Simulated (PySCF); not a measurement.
**Ways to converge the SCF of SiTe⁺**

Aim: find out which solver settings change the answer for SiTe⁺.

The runs use PySCF 2.14.0; each script names its method and basis.

3 further runs of the same task are left out: 2 for a known fault of the program, 1 that didn't finish.

## (1) Where the work starts

SiTe⁺: 2 atoms, charge 1, spin multiplicity 2.

Bond lengths: Si1–Te2 2.282 Å.

## (2) The run that the others are compared with

File input.py:

```python
from pyscf import gto, dft

mol = gto.M(
    atom='Si 0 0 0; Te 0 0 2.282',
    basis='crenbl',
    ecp={'Si': 'crenbl', 'Te': 'crenbl'},
    charge=1,
    spin=1,
    verbose=3,
)
mf = dft.UKS(mol, xc='b3lyp5')
mf.kernel()
mf.dip_moment()
print('orbital energies (hartree):', [e[max(0, n-3):n+3].round(4) for e, n in zip(mf.mo_energy, mol.nelec)])
```

On the command line:

```bash
> OMP_NUM_THREADS=1 python input.py
```

Its log is not repeated here.

It gives: E(SCF) = -99.727042 Eh, ⟨S²⟩ = 0.766.

The bond length is a typed value, not an optimised one. The dipole of an ion depends on the origin.

## (3) Cycle limit 200

Run 1 changes cycle limit: 50 → 200.

Changes to input.py since step 2:

```diff
@@ -11,2 +11,3 @@
 mf = dft.UKS(mol, xc='b3lyp5')
+mf.max_cycle = 200
 mf.kernel()
```

On the command line:

```bash
> OMP_NUM_THREADS=1 python input.py
```

Standard output:

```text
WARN: HOMO -0.539315972692183 >= LUMO -0.539315972692188

converged SCF energy = -99.7270420541993  <S^2> = 0.76551163  2S+1 = 2.0154519

WARN: System has nonzero charge 1; the dipole moment is origin-dependent.
Location of origin: [0. 0. 0.]

Dipole moment(X, Y, Z, Debye):  0.00000,  0.00000,  4.80821
orbital energies (hartree): [array([-0.526 , -0.4857, -0.4857, -0.3321, -0.3321, -0.2044]), array([-0.661 , -0.4807, -0.4807, -0.4267, -0.317 , -0.317 ])]
```

Wall time 3.7 s (1 thread of Intel Xeon Platinum 8488C, shared host).

Result: E(SCF) = -99.727042 Eh (no change), ⟨S²⟩ = 0.766.

## (4) Damping 0.5

Run 2 changes damping: none → 0.5.

Changes to input.py since step 2:

```diff
@@ -11,2 +11,4 @@
 mf = dft.UKS(mol, xc='b3lyp5')
+mf.damp = 0.5
+mf.diis_start_cycle = 8
 mf.kernel()
```

On the command line:

```bash
> OMP_NUM_THREADS=1 python input.py
```

Standard output:

```text
WARN: HOMO -0.539315972692183 >= LUMO -0.539315972692188

converged SCF energy = -99.7270420541894  <S^2> = 0.76551112  2S+1 = 2.0154514

WARN: System has nonzero charge 1; the dipole moment is origin-dependent.
Location of origin: [0. 0. 0.]

Dipole moment(X, Y, Z, Debye):  0.00000,  0.00000,  4.80811
orbital energies (hartree): [array([-0.526 , -0.4857, -0.4857, -0.3321, -0.3321, -0.2044]), array([-0.661 , -0.4807, -0.4807, -0.4267, -0.317 , -0.317 ])]
```

Run time: 5.4 s. Hardware: 1 thread of Intel Xeon Platinum 8488C, shared host.

This run: E(SCF) = -99.727042 Eh (no change), ⟨S²⟩ = 0.766.

The script also starts DIIS later, which adds to the count of cycles.

## (5) Second-order solver on

Run 3 changes second-order solver: off → on.

Changes to input.py since step 2:

```diff
@@ -11,2 +11,3 @@
 mf = dft.UKS(mol, xc='b3lyp5')
+mf = mf.newton()
 mf.kernel()
```

On the command line:

```bash
> OMP_NUM_THREADS=1 python input.py
```

Standard output:

```text
WARN: HOMO -0.539315972692183 >= LUMO -0.539315972692188

converged SCF energy = -99.72704205418  <S^2> = 0.76551018  2S+1 = 2.0154505

WARN: System has nonzero charge 1; the dipole moment is origin-dependent.
Location of origin: [0. 0. 0.]

Dipole moment(X, Y, Z, Debye): -0.00000, -0.00000,  4.80820
orbital energies (hartree): [array([-0.526 , -0.4857, -0.4857, -0.3321, -0.3321, -0.2044]), array([-0.661 , -0.4807, -0.4807, -0.4267, -0.317 , -0.317 ])]
```

Run time: 8.3 s. Hardware: 1 thread of Intel Xeon Platinum 8488C, shared host.

Result: E(SCF) = -99.727042 Eh (no change), ⟨S²⟩ = 0.766.

## (6) Side by side

```tsv
run	E(SCF) (hartree)	from base (eV)
base	-99.727042	0
cycle limit 200	-99.727042	0.0000
damping 0.5	-99.727042	0.0000
second-order solver on	-99.727042	0.0000
```

Wall time on 1 thread of Intel Xeon Platinum 8488C, shared host, start-up included: base 3.3 s; cycle limit 200 3.7 s; damping 0.5 5.4 s; second-order solver on 8.3 s.

**Reading.** With cycle limit 200 or damping 0.5 or second-order solver on the SCF ends at the base energy.
